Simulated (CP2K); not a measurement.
# C2H6BFO (SMILES COB(C)F) at PM3

What is the energy change on altering one bond length of C2H6BFO at PM3? 

The results are computed with CP2K 2026.2.

7 further runs of the same task are left out: 3 that didn't finish, 4 set aside as unsound or not needed. Runs told in other sessions of the task aren't counted.

## Step 1: The system as given

C2H6BFO has 11 atoms, charge 0, and is taken as a singlet. SMILES: `COB(C)F`. Geometry: relaxed at PBE0-D4/def2-TZVP. This is one conformer, not always the lowest.

Bond lengths: C1–O2 1.408 Å, O2–B3 1.348 Å, B3–C4 1.569 Å, B3–F5 1.335 Å, C1–H6 1.092 Å, C1–H7 1.092 Å, C1–H8 1.093 Å, C4–H9 1.094 Å, C4–H10 1.090 Å, C4–H11 1.094 Å. Some angles: C1–O2–B3 123.8°, O2–B3–C4 126.0°, O2–B3–F5 114.4°, C4–B3–F5 119.6°, O2–C1–H6 109.0°, O2–C1–H7 108.9°, O2–C1–H8 112.4°, B3–C4–H9 111.5°, B3–C4–H10 111.3°, B3–C4–H11 111.4°.

## Step 2: A single-point energy at PM3

molecule.xyz reads:

```xyz
11

C     -1.364400     0.711100     0.538500
O     -0.241000     1.227800    -0.135300
B      0.818600     0.482700    -0.508900
C      0.993200    -1.057900    -0.270600
F      1.779200     1.165200    -1.136000
H     -1.458500     1.207100     1.506900
H     -2.259100     0.924300    -0.050000
H     -1.294000    -0.367700     0.698100
H      0.947600    -1.307000     0.794000
H      1.947400    -1.412800    -0.660100
H      0.196300    -1.629800    -0.756000
```

molecule.inp reads:

```
&GLOBAL
  PROJECT molecule
  RUN_TYPE ENERGY
  PRINT_LEVEL MEDIUM
&END

&FORCE_EVAL
  METHOD Quickstep
  &DFT
    CHARGE 0
    MULTIPLICITY 1
    &QS
      METHOD PM3
      EPS_DEFAULT 1.0E-10
      &SE
        &COULOMB
          CUTOFF [angstrom] 50
          RC_RANGE [angstrom] 0
        &END
        &EXCHANGE
          CUTOFF [angstrom] 50
          RC_RANGE [angstrom] 0
        &END
      &END
    &END
    &POISSON
      PERIODIC NONE
      POISSON_SOLVER ANALYTIC
    &END
    &SCF
      SCF_GUESS ATOMIC
      EPS_SCF 1.0E-06
      MAX_SCF 150
      &DIAGONALIZATION
        ALGORITHM STANDARD
      &END
      &MIXING
        METHOD DIRECT_P_MIXING
        ALPHA 0.4
      &END
    &END
    &PRINT
      &MOMENTS
        PERIODIC F
        REFERENCE COM
        MAX_MOMENT 1
      &END
      &MO ON
        ENERGIES T
        OCCUPATION_NUMBERS T
        NDIGITS 6
        &EACH
          QS_SCF 0
        &END
        ADD_LAST NUMERIC
      &END
      &HIRSHFELD OFF
      &END
    &END
  &END
  &SUBSYS
    &CELL
      ABC [angstrom] 14.2 12.9 12.6
      PERIODIC NONE
    &END
    &TOPOLOGY
      COORD_FILE_NAME molecule.xyz
      COORD_FILE_FORMAT XYZ
      &CENTER_COORDINATES
      &END
    &END
  &END
&END
```

On the command line:

```console
$ OMP_NUM_THREADS=1 cp2k.psmp -i molecule.inp -o molecule.out
```

The log of the run (excerpt; [...] marks lines left out):

```text
CP2K| version string:                                       CP2K version 2026.2
[...]
 GLOBAL| Method name                                                        CP2K
[...]
 GLOBAL| Run type                                                         ENERGY
[...]
                             - Atoms:                                         11
[...]
                             - Spherical basis functions:                     26
[...]
 Number of electrons:                                                         30
[...]
     1 P_Mix/Diag. 0.40E+00    0.0     0.83974797       -34.3666856965 -3.44E+01
[...]
    15 DIIS/Diag.  0.35E-06    0.0     0.00000100       -41.3436486748 -1.79E-11
  *** SCF run converged in    15 steps ***
  Core-core repulsion energy [eV]:                           2198.29242624365270
  Core Hamiltonian energy [eV]:                             -1836.49533860787506
  Two-electron integral energy [eV]:                        -2973.62996351432412
  Electronic energy [eV]:                                   -3323.31032036503711
  Total energy [eV]:                                        -1125.01789412138442
  Atomic reference energy [eV]:                              1117.53246797611496
  Heat of formation [kcal/mol]:                              -172.61804134162813
[...]
 SE_DIPOLE| Moment [Debye]          1.61504111       1.57060022      -1.14036611
 SE_DIPOLE| Derivative [a.u.]       0.00000000       0.00000000       0.00000000
 ENERGY| Total FORCE_EVAL ( QS ) energy [hartree]            -41.343648674829275
[...]
```

Wall time 0.22 s (1 thread of Arm Neoverse V2, shared host).

## Step 3: The distorted shape, same level

molecule.xyz reads:

```xyz
11

C     -2.212106     1.307199     0.837389
O     -1.088706     1.823899     0.163589
B      0.818600     0.482700    -0.508900
C      0.993200    -1.057900    -0.270600
F      1.779200     1.165200    -1.136000
H     -2.306206     1.803199     1.805789
H     -3.106806     1.520399     0.248889
H     -2.141706     0.228399     0.996989
H      0.947600    -1.307000     0.794000
H      1.947400    -1.412800    -0.660100
H      0.196300    -1.629800    -0.756000
```

job.inp reads:

```
&GLOBAL
  PROJECT_NAME job
  RUN_TYPE ENERGY
  PRINT_LEVEL MEDIUM
&END GLOBAL

&FORCE_EVAL
  METHOD QUICKSTEP
  &DFT
    &QS
      METHOD PM3
      EPS_DEFAULT 1.0E-10
      &SE
        &COULOMB
          CUTOFF [angstrom] 50
          RC_RANGE [angstrom] 0
        &END COULOMB
        &EXCHANGE
          CUTOFF [angstrom] 50
          RC_RANGE [angstrom] 0
        &END EXCHANGE
      &END SE
    &END QS
    &POISSON
      PERIODIC NONE
      POISSON_SOLVER ANALYTIC
    &END POISSON
    &SCF
      SCF_GUESS ATOMIC
      EPS_SCF 1.0E-06
      MAX_SCF 150
      &DIAGONALIZATION
        ALGORITHM STANDARD
      &END DIAGONALIZATION
      &MIXING
        METHOD DIRECT_P_MIXING
        ALPHA 0.4
      &END MIXING
    &END SCF
    &PRINT
      &MOMENTS
        PERIODIC F
        REFERENCE COM
        MAX_MOMENT 1
      &END MOMENTS
      &MO ON
        ENERGIES T
        OCCUPATION_NUMBERS T
        NDIGITS 6
        &EACH
          QS_SCF 0
        &END EACH
        ADD_LAST NUMERIC
      &END MO
      &HIRSHFELD OFF
      &END HIRSHFELD
    &END PRINT
  &END DFT
  &SUBSYS
    &CELL
      ABC 15.1 13.5 12.9
      PERIODIC NONE
    &END CELL
    &TOPOLOGY
      COORD_FILE_NAME molecule.xyz
      COORD_FILE_FORMAT XYZ
      &CENTER_COORDINATES
      &END CENTER_COORDINATES
    &END TOPOLOGY
  &END SUBSYS
&END FORCE_EVAL
```

On the command line:

```console
$ OMP_NUM_THREADS=1 cp2k.psmp -i job.inp > job.out 2>&1
```

The log of the run (excerpt; [...] marks lines left out):

```text
CP2K| version string:                                       CP2K version 2026.2
[...]
 GLOBAL| Method name                                                        CP2K
[...]
 GLOBAL| Run type                                                         ENERGY
[...]
                             - Atoms:                                         11
[...]
                             - Spherical basis functions:                     26
[...]
 Number of electrons:                                                         30
[...]
     1 P_Mix/Diag. 0.40E+00    0.0     0.83564016       -34.6416828061 -3.46E+01
[...]
    19 DIIS/Diag.  0.30E-06    0.0     0.00000087       -41.1580616501 -6.74E-12
  *** SCF run converged in    19 steps ***
  Core-core repulsion energy [eV]:                           1938.02341349878361
  Core Hamiltonian energy [eV]:                             -1833.80314015824592
  Two-electron integral energy [eV]:                        -2448.37617538705672
  Electronic energy [eV]:                                   -3057.99122785177406
  Total energy [eV]:                                        -1119.96781435299067
  Atomic reference energy [eV]:                              1117.53246797611496
  Heat of formation [kcal/mol]:                               -56.16042606076378
[...]
 SE_DIPOLE| Moment [Debye]         -2.35603998       3.74767336       0.39586272
 SE_DIPOLE| Derivative [a.u.]       0.00000000       0.00000000       0.00000000
 ENERGY| Total FORCE_EVAL ( QS ) energy [hartree]            -41.158061650111421
[...]
```

Wall time 0.22 s (1 thread of Arm Neoverse V2, shared host).

## Step 4: Summary of results

Level: PM3.

| quantity | value |
| --- | --- |
| first shape: total energy | -41.34365 Eh |
| first shape: dipole moment | 2.52 D |
| first shape: HOMO energy | -11.69 eV |
| first shape: heat of formation | -172.6 kcal/mol |
| distorted shape: total energy | -41.15806 Eh |
| distorted shape: dipole moment | 4.44 D |
| distorted shape: HOMO energy | -8.87 eV |
| distorted shape: heat of formation | -56.2 kcal/mol |
| energy change with the O2–B3 bond stretched from 1.348 to 2.427 Å | 5.050 eV |

With the O2–B3 bond stretched from 1.348 to 2.427 Å the energy rises by 5.05 eV (487 kJ/mol). The first shape isn't relaxed at this level, so the change isn't measured from a minimum. A restricted reference can't describe the breaking bond well at this length.
